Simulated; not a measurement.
# One shape, several levels: GeSiH5Cl (SMILES [SiH3][GeH2][Cl])

We compute a comparison of 6 runs (HF/3-21G, B3LYP/6-31G*, CAM-B3LYP/def2-SVP, PBE0/def2-SVP, wB97X/def2-SVP, RPA@PBE/def2-SVP) of GeSiH5Cl. 

The calculation is run with an electronic-structure code.

57 further runs of the same task are left out: 57 set aside as unsound or not needed.

## (1) Starting point

GeSiH5Cl has 8 atoms, charge 0, and is taken as a singlet. SMILES: `[SiH3][GeH2][Cl]`. The Ge2–H7 distance was set to 2.306 Å, away from the relaxed value. At this shape a bond of the SMILES string is far longer than usual.

Bond lengths: Si1–Ge2 2.380 Å, Ge2–Cl3 2.169 Å, Si1–H4 1.487 Å, Si1–H5 1.484 Å, Si1–H6 1.484 Å, Ge2–H8 1.537 Å. Angles: Si1–Ge2–Cl3 106.5°, Si1–Ge2–H8 114.0°, Cl3–Ge2–H8 106.1°, Ge2–Si1–H4 109.5°, Ge2–Si1–H5 108.9°, Ge2–Si1–H6 108.9°, H4–Si1–H5 109.7°, H4–Si1–H6 109.7°, H5–Si1–H6 110.1°. A long bond or contact: Ge2–H7 2.306 Å.

## (2) A single-point energy at HF/3-21G (run 1)

The input, input.yaml:

```yaml
crystal:
  periodic: [false, false, false]
  atoms:
    - symbol: Si
      position_ang: [-1.346022, 0.953906, 0.282326]
    - symbol: Ge
      position_ang: [0.255878, -0.755394, 0.703226]
    - symbol: Cl
      position_ang: [1.480678, -0.057094, 2.351026]
    - symbol: H
      position_ang: [-2.227322, 0.542806, -0.842474]
    - symbol: H
      position_ang: [-0.632222, 2.205306, -0.074074]
    - symbol: H
      position_ang: [-2.160922, 1.162206, 1.505026]
    - symbol: H
      position_ang: [1.703100, -1.135200, -1.051200]
    - symbol: H
      position_ang: [-0.357822, -2.087294, 1.164026]
basis:
  gaussian:
    orbitals: 3-21G-spherical.json
hamiltonian:
  xc: hf
accuracy: high
output: {orbitals: {seedname: orbitals}}
```

The basis set 3-21G is read from a file made from the Basis Set Exchange's data (not shown).

Command:

```sh
$ dft run input.yaml --threads 1 --pin off --max-ram 3480MiB --events-out events.jsonl --progress --plain --runs-dir runs
```

What it wrote:

```text
Warning: RAYON_NUM_THREADS=1 ignored (pool sized by the plan → 1); use --threads N
Functional definition: HF
  name "HF"
  exchange = exact_x
  correlation = 0
1168 factors; integrals over basis functions are off by at most 5.7e-9 eV
mean field evaluation 1: about -76541.2094 eV, gradient 1.4e1 eV
mean field evaluation 2: about -76541.2193 eV, gradient 1.4e1 eV
mean field evaluation 4: about -76542.2223 eV, gradient 1.2e0 eV
mean field evaluation 8: about -76542.2320 eV, gradient 3.1e-5 eV
mean field -76542.23203876 eV, -2812.8751452363 hartree, gradient 2.2e-8 eV, S^2 0.000000; 0 other end points of the search recorded, 0 dependent functions left out
reference -76542.23203876 eV, -2812.8751452363 hartree; 34, 34 occupied and 24, 24 virtual orbitals, 1168 factors
Total energy: -76542.23203876 eV, -2812.8751452363 hartree
```

Wall time 0.54 s (1 thread of AMD EPYC 9R45 (Zen 5), shared host); peak memory 0.15 GiB.

## (3) A single-point energy at B3LYP/6-31G(d) (spherical functions) (run 2)

The input, molecule.yaml:

```yaml
crystal:
  periodic: [false, false, false]
  atoms:
    - symbol: Si
      position_ang: [-1.346022, 0.953906, 0.282326]
    - symbol: Ge
      position_ang: [0.255878, -0.755394, 0.703226]
    - symbol: Cl
      position_ang: [1.480678, -0.057094, 2.351026]
    - symbol: H
      position_ang: [-2.227322, 0.542806, -0.842474]
    - symbol: H
      position_ang: [-0.632222, 2.205306, -0.074074]
    - symbol: H
      position_ang: [-2.160922, 1.162206, 1.505026]
    - symbol: H
      position_ang: [1.703100, -1.135200, -1.051200]
    - symbol: H
      position_ang: [-0.357822, -2.087294, 1.164026]
basis:
  gaussian:
    orbitals: 6-31G_st_-spherical.json
accuracy: high
hamiltonian:
  xc: {name: B3LYP}
output: {orbitals: {seedname: orbitals}}
```

The basis set 6-31G* is read from a file made from the Basis Set Exchange's data (not shown).

Command:

```sh
$ dft run molecule.yaml --threads 1 --pin off --max-ram 3480MiB --events-out events.jsonl --progress --plain --runs-dir runs
```

What it wrote:

```text
Warning: RAYON_NUM_THREADS=1 ignored (pool sized by the plan → 1); use --threads N
Functional definition: B3LYP
  name "B3LYP"
  parameter a0 = 0.2
  parameter ax = 0.72
  parameter ac = 0.81
  exchange = (1 - a0 - ax)*slater_x + ax*b88_x + a0*exact_x
  correlation = (1 - ac)*vwn_rpa_c + ac*lyp_c
1671 factors; integrals over basis functions are off by at most 9.7e-9 eV
mean field evaluation 1: about -76991.8059 eV, gradient 1.8e1 eV
mean field evaluation 2: about -76991.6726 eV, gradient 2.1e1 eV
mean field evaluation 4: about -76992.4447 eV, gradient 7.9e-1 eV
mean field evaluation 8: about -76992.5606 eV, gradient 1.5e-1 eV
mean field evaluation 16: about -76992.5607 eV, gradient 2.4e-5 eV
mean field -76992.56069259 eV, -2829.4244180206 hartree, gradient 4.3e-8 eV, S^2 0.000000; 0 other end points of the search recorded, 0 dependent functions left out
reference -76992.56073789 eV, -2829.4244196853 hartree; 34, 34 occupied and 44, 44 virtual orbitals, 1671 factors
Total energy: -76992.56073789 eV, -2829.4244196853 hartree
```

Wall time 3.9 s (1 thread of AMD EPYC 9R45 (Zen 5), shared host); peak memory 0.29 GiB.

Runs 3 to 5 aren't shown in full; the table further down has their settings and results.

## (4) A single-point energy at RPA@PBE/def2-SVP (run 6)

The input, run.yaml:

```yaml
crystal:
  periodic: [false, false, false]
  atoms:
    - symbol: Si
      position_ang: [-1.346022, 0.953906, 0.282326]
    - symbol: Ge
      position_ang: [0.255878, -0.755394, 0.703226]
    - symbol: Cl
      position_ang: [1.480678, -0.057094, 2.351026]
    - symbol: H
      position_ang: [-2.227322, 0.542806, -0.842474]
    - symbol: H
      position_ang: [-0.632222, 2.205306, -0.074074]
    - symbol: H
      position_ang: [-2.160922, 1.162206, 1.505026]
    - symbol: H
      position_ang: [1.703100, -1.135200, -1.051200]
    - symbol: H
      position_ang: [-0.357822, -2.087294, 1.164026]
basis:
  gaussian:
    orbitals: def2-SVP
hamiltonian:
  xc: {name: PBE}
correlation:
  method: rpa
  frozen_orbitals: {Cl: 5, Ge: 9, H: 0, Si: 5}
accuracy: high
```

Command:

```sh
$ dft run run.yaml --threads 1 --pin off --max-ram 3480MiB --events-out events.jsonl --progress --plain --runs-dir runs
```

What it wrote:

```text
Warning: RAYON_NUM_THREADS=1 ignored (pool sized by the plan → 1); use --threads N
Functional definition: PBE
  name "PBE"
  parameter kappa = 0.804
  parameter beta = 0.06672455060314922
  exchange = pbe_x(kappa = kappa, mu = beta*pi^2/3)
  correlation = pbe_c(beta = beta)
1901 factors; integrals over basis functions are off by at most 1.1e-8 eV
mean field evaluation 1: about -76966.2814 eV, gradient 2.4e1 eV
mean field evaluation 2: about -76966.2771 eV, gradient 2.4e1 eV
mean field evaluation 4: about -76967.1813 eV, gradient 7.7e0 eV
mean field evaluation 8: about -76967.4451 eV, gradient 2.0e-1 eV
mean field evaluation 16: about -76967.4452 eV, gradient 6.0e-6 eV
mean field -76967.44523162 eV, -2828.5014418537 hartree, gradient 2.7e-8 eV, S^2 0.000000; 0 other end points of the search recorded, 0 dependent functions left out
19 core orbitals not correlated: weight in the atoms' cores, before any rotation towards them, 1.000 or more for the frozen orbitals, at most 0.000 for the correlated occupied ones
reference -76902.61517912 eV, -2826.1189813679 hartree; 15, 15 occupied and 59, 59 virtual orbitals, 1901 factors
Total energy: -76924.58455759 eV, -2826.9263411353 hartree
```

Run time: 5.4 s. Hardware: 1 thread of AMD EPYC 9R45 (Zen 5), shared host; peak memory 0.33 GiB.

## (5) Overview of the runs

```csv
run,level,frozen core orbitals,energy (Eh),HOMO energy (eV),LUMO energy (eV),HOMO–LUMO gap (eV),wall time
1,HF/3-21G,–,-2812.875145,-10.17,1.21,11.38,0.54 s
2,B3LYP/6-31G* (spherical functions),–,-2829.424420,-7.41,-2.28,5.13,3.9 s
3,CAM-B3LYP/def2-SVP,–,-2829.291211,-8.79,-1.09,7.70,4.2 s
4,PBE0/def2-SVP,–,-2828.624643,-7.63,-2.15,5.48,3.9 s
5,wB97X/def2-SVP,–,-2829.197959,-9.80,-0.15,9.65,13 s
6,RPA@PBE/def2-SVP,19,-2826.926341,–,–,–,5.4 s
```

## (6) Outcome

| quantity | value |
| --- | --- |
| run 6: total energy | -2826.92634 Eh |
| run 6: RPA correlation energy (valence) | -807.4 mEh |

In words: Over runs 1, 2, 3, 4, 5 the HOMO–LUMO gap runs from 5.13 eV (B3LYP/6-31G*) to 11.38 eV (HF/3-21G). The two ends differ in method and basis. Totals of different functionals can't be ranked against each other. All runs together took 31 s, the longest 13 s.
